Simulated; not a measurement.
# TiNb3B: a trial structure relaxed

Where does this trial cell of TiNb3B go when cell and atoms are let free?

Method: DFT PBE, scalar-relativistic, plane waves, PAW.

1 further run of the same task is left out (it didn't finish).

## 1. Starting point

The structure is hexagonal, space group P-62m (No. 189). The conventional cell has a = 4.079 Å, b = 4.079 Å, c = 4.719 Å, α = 90.00°, β = 90.00°, γ = 120.00°. Ti (site symmetry -62m) has 6 Nb at 1.87 to 2.21 Å and 2 B at 2.36 Å as nearest neighbours. Around Nb (site symmetry m2m) lie 1 Ti at 1.87 Å and 4 Nb at 2.06 Å. B (site symmetry -62m) has 2 Ti at 2.36 Å as nearest neighbours.

Coordinates:

```cif
data_structure
_symmetry_space_group_name_H-M 'P-62m'
_symmetry_Int_Tables_number 189
_cell_length_a 4.0795
_cell_length_b 4.0795
_cell_length_c 4.7192
_cell_angle_alpha 90.000
_cell_angle_beta 90.000
_cell_angle_gamma 120.000
_cell_volume 68.02
loop_
_atom_site_label
_atom_site_type_symbol
_atom_site_symmetry_multiplicity
_atom_site_Wyckoff_symbol
_atom_site_fract_x
_atom_site_fract_y
_atom_site_fract_z
_atom_site_occupancy
Ti1 Ti 1 b 0.00000 0.00000 0.50000 1
Nb1 Nb 3 g 0.45771 0.00000 0.50000 1
B1 B 1 a 0.00000 0.00000 0.00000 1
```

Recipe of the guess: random cell by space group and Wyckoff sites (P-62m, No. 189). Its size is a rough estimate.

## 2. A first look at the guess

Input file input.yaml:

```yaml
crystal:
  lattice:
    - [4.07949211, 0.0, 0.0]
    - [-2.03974605, 3.5329438, 0.0]
    - [0.0, 0.0, 4.71923148]
  atoms:
    - { symbol: Ti, position: [0.0, 0.0, 0.5] }
    - { symbol: Nb, position: [0.45770504, 0.0, 0.5] }
    - { symbol: Nb, position: [0.0, 0.45770504, 0.5] }
    - { symbol: Nb, position: [0.54229496, 0.54229496, 0.5] }
    - { symbol: B, position: [0.0, 0.0, 0.0] }
basis:
  ecutwfc: 420
kpoints:
  mp_grid: { grid: [6, 6, 4] }
hamiltonian:
  xc: pbe
scf:
  occupations: { method: gaussian, width: 0.1 }
  lower_state_search: "off"
output:
  forces: true
  stress: true
  eigenvalues: true
```

The run is started by

```sh
> dft run input.yaml --threads 1 --pin off --max-ram 2560MiB --backend cpu --events-out ev --progress --plain --runs-dir out
```

What it wrote (excerpt; [...] marks lines left out):

```text
Warning: RAYON_NUM_THREADS=1 ignored (pool sized by the plan → 1); use --threads N
[...]
Pseudopotentials: kind: paw
Pseudopotential: Ti, paw, valence charge 12, recommended cutoff 420 eV (normal), Ti.paw
Pseudopotential: Nb, paw, valence charge 13, recommended cutoff 420 eV (normal), Nb.paw
Pseudopotential: B, paw, valence charge 3, recommended cutoff 420 eV (normal), B.paw
Functional definition: PBE
[...]
Crystal: 5 atoms, lattice volume = 68.016 Å³
Basis set: ecut = 420 eV, 1323 PW (Γ), exchange–correlation on 60×60×64 points (8 copies of the dense FFT grid, shifted against one another)
Bands: 33, of which v1, the nominal top of the filled ones, is band 27 counted from 1 (26 counted from 0)
Symmetry: 12 space group operations
[...]
SCF converged after 8 iterations
Free energy (F): -16277.605153 eV
[...]
E sigma→0 (E₀):  -16277.597108 eV
Entropy (-TS):   -0.016089 eV (-3.218 meV/atom)
Fermi energy:    18.510479 eV
[...]
--- Forces (eV/Å), atoms counted from 1 ---
  atom   1  Ti    -0.00000000    -0.00000000     0.00000000
  atom   2  Nb     3.34833434    -0.00000000     0.00000000
  atom   3  Nb    -1.67416717     2.89974260     0.00000000
  atom   4  Nb    -1.67416717    -2.89974259     0.00000000
  atom   5  B      0.00000000     0.00000000     0.00000000
[...]
--- Stress (GPa, compression-positive) ---
      294.107708      -0.000000       0.000000
       -0.000000     294.107708       0.000000
        0.000000       0.000000     -12.843816
  P = ⅓ Tr σ = 191.7905 GPa (1917.905 kbar)
--- Band table (eV; the first three rows and the last of 21) ---
[...]
```

It took 3.4 s on 1 thread of AMD EPYC 7R43 (Zen 3), shared host; peak memory 0.39 GiB.

The probe gives pressure 191.8 GPa, largest force 3.35 eV/Å, gap on this mesh none (metal). A cheap, loose relaxation comes first.

[end of part 1 of 4]
